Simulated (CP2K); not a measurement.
**AlGeNH4 (SMILES [NH]1[AlH][GeH2]1): a chain of runs**

Wanted: a geometry optimisation (singlet AlGeNH4, GFN2-xTB), then energy and forces (doublet [AlGeNH4]−, GFN2-xTB), then a geometry optimisation (doublet [AlGeNH4]−, GFN2-xTB), then energy and gradient (singlet AlGeNH4, GFN2-xTB) of AlGeH4N. 

The results are computed with CP2K 2026.2.

4 further runs of the same task are left out: 1 that didn't finish, 3 set aside as unsound or not needed.

## Step 1: The system as given

AlGeNH4: 7 atoms, total charge 0, spin state singlet. As SMILES, `[NH]1[AlH][GeH2]1`. The shape comes from GFN2-xTB, which is rough for such elements, and wasn't checked as a minimum. The run starts from this shape.

Bond lengths: N1–Al2 1.730 Å, Al2–Ge3 2.421 Å, N1–H4 1.011 Å, Al2–H5 1.548 Å, Ge3–H6 1.567 Å, Ge3–H7 1.567 Å. Angles: N1–Al2–Ge3 57.5°, N1–Al2–H5 158.9°, Ge3–Al2–H5 143.6°, Al2–N1–H4 151.7°, Al2–Ge3–H6 127.6°, Al2–Ge3–H7 128.5°, H6–Ge3–H7 96.5°. A long bond or contact: N1–Ge3 2.087 Å.

## Step 2: A structure relaxation at GFN2-xTB (run 1)

run.inp

```
&GLOBAL
 PROJECT_NAME run
 RUN_TYPE GEO_OPT
 PRINT_LEVEL LOW
&END

&FORCE_EVAL
 METHOD QS
 &DFT
  &QS
   METHOD XTB
   EPS_DEFAULT 1.0E-10
   &XTB
    GFN_TYPE TBLITE
    &TBLITE
     METHOD GFN2
    &END
    CHECK_ATOMIC_CHARGES F
   &END
  &END
  &POISSON
   PERIODIC NONE
   POISSON_SOLVER ANALYTIC
  &END
  &SCF
   SCF_GUESS ATOMIC
   EPS_SCF 1.0E-07
   MAX_SCF 150
   ADDED_MOS 8
   &DIAGONALIZATION
    ALGORITHM STANDARD
   &END
   &MIXING
    METHOD DIRECT_P_MIXING
    ALPHA 0.4
   &END
  &END
  &PRINT
   &MOMENTS
    PERIODIC F
    REFERENCE COM
    MAX_MOMENT 1
   &END
   &MULLIKEN OFF
   &END
   &HIRSHFELD OFF
   &END
  &END
 &END
 &SUBSYS
  &CELL
   ABC 14.7 14.7 16.8
   PERIODIC NONE
  &END
  &COORD
   N     -0.721600    -0.596460    -0.442850
   Al     0.137960     0.562910    -1.396860
   Ge     0.554310     0.259790     0.969190
   H     -1.410160    -1.329730    -0.340590
   H      0.562970     1.377270    -2.643340
   H     -0.373530     0.670640     2.163310
   H      1.250060    -0.944430     1.691140
  &END
  &TOPOLOGY
   &CENTER_COORDINATES
   &END
  &END
 &END
&END

&MOTION
 &GEO_OPT
  OPTIMIZER BFGS
  MAX_ITER 100
  MAX_FORCE 4.5E-04
  RMS_FORCE 3.0E-04
 &END
 &PRINT
  &TRAJECTORY
   &EACH
    GEO_OPT 1
   &END
  &END
  &FORCES ON
   &EACH
    GEO_OPT 1
   &END
  &END
  &RESTART OFF
  &END
  &RESTART_HISTORY OFF
  &END
 &END
&END
```

Command:

```bash
OMP_NUM_THREADS=1 cp2k.psmp -i run.inp -o run.out
```

The program printed:

```text
CP2K| version string:                                       CP2K version 2026.2
[...]
 GLOBAL| Method name                                                        CP2K
[...]
 GLOBAL| Run type                                                        GEO_OPT
[...]
                             - Atoms:                                          7
[...]
                             - Spherical basis functions:                     26
[...]
 Number of electrons:                                                         16
[...]
  *** SCF run converged in    26 steps ***
[...]
 ENERGY| Total FORCE_EVAL ( QS ) energy [hartree]             -7.928043700425539
[...]
 OPT| Step number                                                              0
[...]
 OPT| Total energy [hartree]                                       -7.9280437004
[...]
 OPT| Step number                                                              2
[...]
 OPT| Total energy [hartree]                                       -7.9280482349
[...]
 OPT| Step number                                                              3
[...]
 OPT| Total energy [hartree]                                       -7.9280485414
[...]
 ***                    GEOMETRY OPTIMIZATION COMPLETED                      ***
[...]
  *** SCF run converged in     4 steps ***
[...]
  Fermi energy:                                                -0.29609394641080
[...]
 TB_DIPOLE| Moment [Debye]          0.63855580       0.89187169      -0.83831328
 TB_DIPOLE| Derivative [a.u.]       0.00000000       0.00000000       0.00000000
 ENERGY| Total FORCE_EVAL ( QS ) energy [hartree]             -7.928048541427556
[...]
```

Run time: 0.56 s. Hardware: 1 thread of Arm Neoverse N1, shared host; peak memory 0.14 GiB.

Steps, from the record of the run:

```tsv
step	energy from the first frame kept (eV)	largest force (eV/Å)
1	0.0000	0.0137
2	0.0000	0.0107
3	0.0000	0.0068
4	0.0000	0.0068
```

After the run. Bond lengths: N1–Al2 1.730 Å, Al2–Ge3 2.422 Å, N1–H4 1.011 Å, Al2–H5 1.548 Å, Ge3–H6 1.567 Å, Ge3–H7 1.567 Å. Angles: N1–Al2–Ge3 57.6°, N1–Al2–H5 159.0°, Ge3–Al2–H5 143.5°, Al2–N1–H4 151.4°, Al2–Ge3–H6 127.7°, Al2–Ge3–H7 128.3°, H6–Ge3–H7 96.3°. A long bond or contact: N1–Ge3 2.089 Å.

## Step 3: The doublet anion: energy and forces at GFN2-xTB (run 2)

calc.inp

```
&GLOBAL
   PROJECT calc
   RUN_TYPE ENERGY_FORCE
   PRINT_LEVEL MEDIUM
&END GLOBAL

&FORCE_EVAL
   METHOD QS
   &DFT
      CHARGE -1
      MULTIPLICITY 2
      UNRESTRICTED_KOHN_SHAM T
      &QS
         METHOD XTB
         EPS_DEFAULT 1.0E-10
         &XTB
            GFN_TYPE TBLITE
            &TBLITE
               METHOD GFN2
            &END TBLITE
            CHECK_ATOMIC_CHARGES F
         &END XTB
      &END QS
      &POISSON
         PERIODIC NONE
         POISSON_SOLVER ANALYTIC
      &END POISSON
      &SCF
         SCF_GUESS ATOMIC
         EPS_SCF 1.0E-07
         MAX_SCF 150
         ADDED_MOS 4
         &DIAGONALIZATION
            ALGORITHM STANDARD
         &END DIAGONALIZATION
         &MIXING
            METHOD DIRECT_P_MIXING
            ALPHA 0.4
         &END MIXING
      &END SCF
      &PRINT
         &MOMENTS
            PERIODIC F
            REFERENCE COM
            MAX_MOMENT 1
         &END MOMENTS
         &MO ON
            ENERGIES T
            OCCUPATION_NUMBERS T
            NDIGITS 6
            &EACH
               QS_SCF 0
            &END EACH
            ADD_LAST NUMERIC
         &END MO
         &HIRSHFELD OFF
         &END HIRSHFELD
      &END PRINT
   &END DFT
   &SUBSYS
      &CELL
         ABC 14.7 14.7 16.8
         PERIODIC NONE
      &END CELL
      &COORD
         N      6.711091     6.727310     8.198050
         Al     7.567342     7.887751     7.242702
         Ge     7.986054     7.590376     9.609911
         H      6.018072     5.997874     8.297677
         H      7.992826     8.702988     5.997173
         H      7.057276     7.994789    10.804867
         H      8.677693     6.382508    10.329720
      &END COORD
      &TOPOLOGY
         &CENTER_COORDINATES
         &END CENTER_COORDINATES
      &END TOPOLOGY
   &END SUBSYS
   &PRINT
      &FORCES ON
      &END FORCES
   &END PRINT
&END FORCE_EVAL
```

Command:

```bash
OMP_NUM_THREADS=1 cp2k.psmp calc.inp > calc.out
```

The program printed:

```text
CP2K| version string:                                       CP2K version 2026.2
[...]
 GLOBAL| Method name                                                        CP2K
[...]
 GLOBAL| Run type                                                   ENERGY_FORCE
[...]
                             - Atoms:                                          7
[...]
                             - Spherical basis functions:                     26
[...]
 Number of electrons:                                                          9
[...]
  *** SCF run converged in    25 steps ***
[...]
  Fermi energy:                                                -0.04882321385498
[...]
 TB_DIPOLE| Moment [Debye]          1.40364507       0.93483256       1.51594832
 TB_DIPOLE| Derivative [a.u.]       0.00000000       0.00000000       0.00000000
[...]
 ENERGY| Total FORCE_EVAL ( QS ) energy [hartree]             -8.086417541086853
 FORCES| Atomic forces [hartree/bohr]
 FORCES|   Atom     x               y               z               |f|
 FORCES|      1 -1.47290116E-03 -6.86258939E-03  1.76240869E-02   1.89703191E-02
 FORCES|      2 -1.19673236E-03  1.59185940E-03 -9.38688981E-03   9.59582644E-03
 FORCES|      3  1.59369628E-02  1.73578663E-02 -5.13674933E-03   2.41178047E-02
 FORCES|      4 -3.25486270E-03 -4.86654136E-03  5.12005163E-03   7.77767862E-03
 FORCES|      5  6.70598574E-03  1.51821781E-02 -2.71413521E-02   3.18138613E-02
 FORCES|      6 -1.33279720E-02 -6.16918396E-03  1.09212580E-02   1.83021186E-02
 FORCES|      7 -3.39048028E-03 -1.62335892E-02  7.99959473E-03   1.84124493E-02
 FORCES| Sum     4.25007252E-17 -3.46944695E-17 -3.46944695E-17
 FORCES| Total atomic force                                       6.49132041E-17
[...]
```

Run time: 0.48 s. Hardware: 1 thread of Arm Neoverse N1, shared host; peak memory 0.14 GiB.

## Step 4: The doublet anion: a geometry optimisation at GFN2-xTB (run 3)

mol.inp

```
&GLOBAL
  PROJECT_NAME mol
  RUN_TYPE GEO_OPT
  PRINT_LEVEL LOW
&END GLOBAL

&FORCE_EVAL
  METHOD Quickstep
  &DFT
    CHARGE -1
    MULTIPLICITY 2
    LSD T
    # Quickstep
    &QS
      METHOD XTB
      EPS_DEFAULT 1.0E-10
      &XTB
        GFN_TYPE TBLITE
        &TBLITE
          METHOD GFN2
        &END TBLITE
        CHECK_ATOMIC_CHARGES F
      &END XTB
    &END QS
    &POISSON
      PERIODIC NONE
      POISSON_SOLVER ANALYTIC
    &END POISSON
    &SCF
      SCF_GUESS ATOMIC
      EPS_SCF 1.0E-07
      MAX_SCF 150
      ADDED_MOS 4
      &DIAGONALIZATION
        ALGORITHM STANDARD
      &END DIAGONALIZATION
      &MIXING
        METHOD DIRECT_P_MIXING
        ALPHA 0.4
      &END MIXING
    &END SCF
    &PRINT
      &MOMENTS
        PERIODIC F
        REFERENCE COM
        MAX_MOMENT 1
      &END MOMENTS
      &MULLIKEN OFF
      &END MULLIKEN
      &HIRSHFELD OFF
      &END HIRSHFELD
    &END PRINT
  &END DFT
  # structure
  &SUBSYS
    # box in angstrom
    &CELL
      ABC [angstrom] 14.7 14.7 16.8
      PERIODIC NONE
    &END CELL
    &COORD
      N      6.711091     6.727310     8.198050
      Al     7.567342     7.887751     7.242702
      Ge     7.986054     7.590376     9.609911
      H      6.018072     5.997874     8.297677
      H      7.992826     8.702988     5.997173
      H      7.057276     7.994789    10.804867
      H      8.677693     6.382508    10.329720
    &END COORD
    &TOPOLOGY
      &CENTER_COORDINATES
      &END CENTER_COORDINATES
    &END TOPOLOGY
  &END SUBSYS
&END FORCE_EVAL

&MOTION
  &GEO_OPT
    OPTIMIZER BFGS
    MAX_ITER 100
    MAX_FORCE 4.5E-04
    RMS_FORCE 3.0E-04
  &END GEO_OPT
  &PRINT
    &TRAJECTORY
      &EACH
        GEO_OPT 1
      &END EACH
    &END TRAJECTORY
    &FORCES ON
      &EACH
        GEO_OPT 1
      &END EACH
    &END FORCES
    &RESTART OFF
    &END RESTART
    &RESTART_HISTORY OFF
    &END RESTART_HISTORY
  &END PRINT
&END MOTION
```

Command:

```bash
OMP_NUM_THREADS=1 cp2k.psmp -i mol.inp > mol.out 2>&1
```

The program printed:

```text
CP2K| version string:                                       CP2K version 2026.2
[...]
 GLOBAL| Method name                                                        CP2K
[...]
 GLOBAL| Run type                                                        GEO_OPT
[...]
                             - Atoms:                                          7
[...]
                             - Spherical basis functions:                     26
[...]
 Number of electrons:                                                          9
[...]
  *** SCF run converged in    25 steps ***
[...]
 ENERGY| Total FORCE_EVAL ( QS ) energy [hartree]             -8.086417541086853
[...]
 OPT| Step number                                                              0
[...]
 OPT| Total energy [hartree]                                       -8.0864175411
[...]
 OPT| Step number                                                             23
[...]
 OPT| Total energy [hartree]                                       -8.1151056381
[...]
 OPT| Step number                                                             24
[...]
 OPT| Total energy [hartree]                                       -8.1151060639
[...]
 ***                    GEOMETRY OPTIMIZATION COMPLETED                      ***
[...]
  *** SCF run converged in     3 steps ***
[...]
  Fermi energy:                                                -0.10936615588586
[...]
 TB_DIPOLE| Moment [Debye]          2.77174298       2.32178643       1.13280606
 TB_DIPOLE| Derivative [a.u.]       0.00000000       0.00000000       0.00000000
 ENERGY| Total FORCE_EVAL ( QS ) energy [hartree]             -8.115106063880821
[...]
```

It took 2.2 s on 1 thread of Arm Neoverse N1, shared host; peak memory 0.14 GiB.

Steps, from the record of the run:

```tsv
step	energy from the first frame kept (eV)	largest force (eV/Å)
1	0.0000	0.9230
2	-0.1503	0.6044
3	-0.2324	0.4601
4	-0.2734	0.3452
5	-0.2826	0.1392
6	-0.2900	0.2057
7	-0.3007	0.4477
8	-0.3193	0.9550
9	-0.3365	1.0932
10	-0.3594	0.7030
11	-0.3794	0.2298
12	-0.3904	0.2801
13	-0.4077	0.5063
14	-0.4193	0.3642
15	-0.4275	0.0898
16	-0.4296	0.1375
17	-0.4306	0.0671
18	-0.4314	0.0609
19	-0.4317	0.0461
20	-0.4319	0.0270
21	-0.4320	0.0107
22	-0.4320	0.0151
23	-0.4320	0.0170
24	-0.4320	0.0093
25	-0.4320	0.0093
```

After the run. Bond lengths: N1–Al2 1.758 Å, N1–Ge3 1.995 Å, N1–H4 1.015 Å, Al2–H5 1.685 Å, Ge3–H6 1.736 Å, Ge3–H7 1.736 Å. Angles: Al2–N1–Ge3 92.8°, N1–Al2–H5 130.5°, Al2–N1–H4 143.0°, Ge3–N1–H4 124.2°, N1–Ge3–H6 97.6°, N1–Ge3–H7 97.5°, H6–Ge3–H7 87.7°.

## Step 5: Energy and forces at GFN2-xTB (run 4)

molecule.inp

```
&GLOBAL
  PROJECT molecule
  RUN_TYPE ENERGY_FORCE
  PRINT_LEVEL MEDIUM
&END GLOBAL

&FORCE_EVAL
  METHOD QUICKSTEP
  &DFT
    CHARGE 0
    MULTIPLICITY 1
    &QS
      METHOD XTB
      EPS_DEFAULT 1.0E-10
      &XTB
        GFN_TYPE TBLITE
        &TBLITE
          METHOD GFN2
        &END TBLITE
        CHECK_ATOMIC_CHARGES F
      &END XTB
    &END QS
    &POISSON
      PERIODIC NONE
      POISSON_SOLVER ANALYTIC
    &END POISSON
    &SCF
      SCF_GUESS ATOMIC
      EPS_SCF 1.0E-07
      MAX_SCF 150
      ADDED_MOS 8
      &DIAGONALIZATION
        ALGORITHM STANDARD
      &END DIAGONALIZATION
      &MIXING
        METHOD DIRECT_P_MIXING
        ALPHA 0.4
      &END MIXING
    &END SCF
    &PRINT
      &MOMENTS
        PERIODIC F
        REFERENCE COM
        MAX_MOMENT 1
      &END MOMENTS
      &MO ON
        ENERGIES T
        OCCUPATION_NUMBERS T
        NDIGITS 6
        &EACH
          QS_SCF 0
        &END EACH
        ADD_LAST NUMERIC
      &END MO
      &HIRSHFELD OFF
      &END HIRSHFELD
    &END PRINT
  &END DFT
  &SUBSYS
    &CELL
      ABC [angstrom] 14.1 14.4 17.4
      PERIODIC NONE
    &END CELL
    &COORD
      N      7.021051     7.016058     8.243978
      Al     7.828217     8.148020     7.168529
      Ge     8.080799     7.611615     9.825646
      H      6.305734     6.297199     8.275483
      H      7.593894     8.458354     5.528935
      H      6.768646     7.710712    10.957436
      H      8.427163     6.038861    10.473256
    &END COORD
    &TOPOLOGY
      &CENTER_COORDINATES
      &END CENTER_COORDINATES
    &END TOPOLOGY
  &END SUBSYS
  &PRINT
    &FORCES ON
    &END FORCES
  &END PRINT
&END FORCE_EVAL
```

Command:

```bash
OMP_NUM_THREADS=1 cp2k.psmp -i molecule.inp -o molecule.out
```

The program printed:

```text
CP2K| version string:                                       CP2K version 2026.2
[...]
 GLOBAL| Method name                                                        CP2K
[...]
 GLOBAL| Run type                                                   ENERGY_FORCE
[...]
                             - Atoms:                                          7
[...]
                             - Spherical basis functions:                     26
[...]
 Number of electrons:                                                         16
[...]
  *** SCF run converged in    51 steps ***
[...]
  Fermi energy:                                                -0.34331508503918
[...]
 TB_DIPOLE| Moment [Debye]          1.27711460       1.69969161      -1.56218869
 TB_DIPOLE| Derivative [a.u.]       0.00000000       0.00000000       0.00000000
[...]
 ENERGY| Total FORCE_EVAL ( QS ) energy [hartree]             -7.892068865654343
 FORCES| Atomic forces [hartree/bohr]
 FORCES|   Atom     x               y               z               |f|
 FORCES|      1  1.19674243E-03  2.57767174E-03 -5.65516734E-03   6.32909960E-03
 FORCES|      2 -2.02319551E-02 -1.77047966E-02 -3.53455177E-03   2.71161370E-02
 FORCES|      3 -1.33273846E-02 -1.40108632E-02  3.33898551E-03   1.96232589E-02
 FORCES|      4  1.99581037E-03  2.74141383E-03 -2.99244986E-03   4.52253967E-03
 FORCES|      5  1.30806713E-02  5.89436917E-03  2.07333483E-02   2.52134742E-02
 FORCES|      6  1.22833626E-02  6.55331699E-03 -7.07019337E-03   1.56145635E-02
 FORCES|      7  5.00275307E-03  1.39488880E-02 -4.81997149E-03   1.55830401E-02
 FORCES| Sum     4.94396191E-17  2.08166817E-17 -5.46437895E-17
 FORCES| Total atomic force                                       7.65738461E-17
[...]
```

It took 0.48 s on 1 thread of Arm Neoverse N1, shared host; peak memory 0.14 GiB.

## Step 6: Results

```
                                                              quantity        value
                              run 1, GFN2-xTB: total energy at the end  -7.92805 Eh
            run 1, GFN2-xTB: dipole moment (from atomic charges alone)       1.38 D
                                    doublet anion, run 2: total energy  -8.08642 Eh
              doublet anion, run 2: HOMO energy (highest over α and β)     -1.47 eV
               doublet anion, run 2: LUMO energy (lowest over α and β)     -1.18 eV
                        doublet anion, run 2: largest force on an atom   1.636 eV/Å
                         doublet anion, run 3: total energy at the end  -8.11511 Eh
                                         run 4, GFN2-xTB: total energy  -7.89207 Eh
            run 4, GFN2-xTB: dipole moment (from atomic charges alone)       2.64 D
                                          run 4, GFN2-xTB: HOMO energy     -9.74 eV
                                          run 4, GFN2-xTB: LUMO energy     -8.94 eV
                                        run 4, GFN2-xTB: HOMO–LUMO gap      0.80 eV
                             run 4, GFN2-xTB: largest force on an atom   1.394 eV/Å
adiabatic electron affinity (to the doublet anion, no zero-point term)     5.090 eV
```

What this shows: xTB total energies overstate such differences by several eV unless an empirical shift is taken off; none is applied here. The largest force (run 4, GFN2-xTB) is 1.39 eV/Å: the shape isn't a stationary point for this species at this level. The adiabatic electron affinity (to the doublet anion, no zero-point term) is 5.09 eV (491 kJ/mol). The dipole (run 1, GFN2-xTB) comes from point charges on the atoms alone, without atomic dipoles, so it is partial. The optimisation (run 1, GFN2-xTB) took 3 steps and changed the energy by -0.000 eV. The optimisation (doublet anion, run 3) took 24 steps and changed the energy by -0.781 eV.
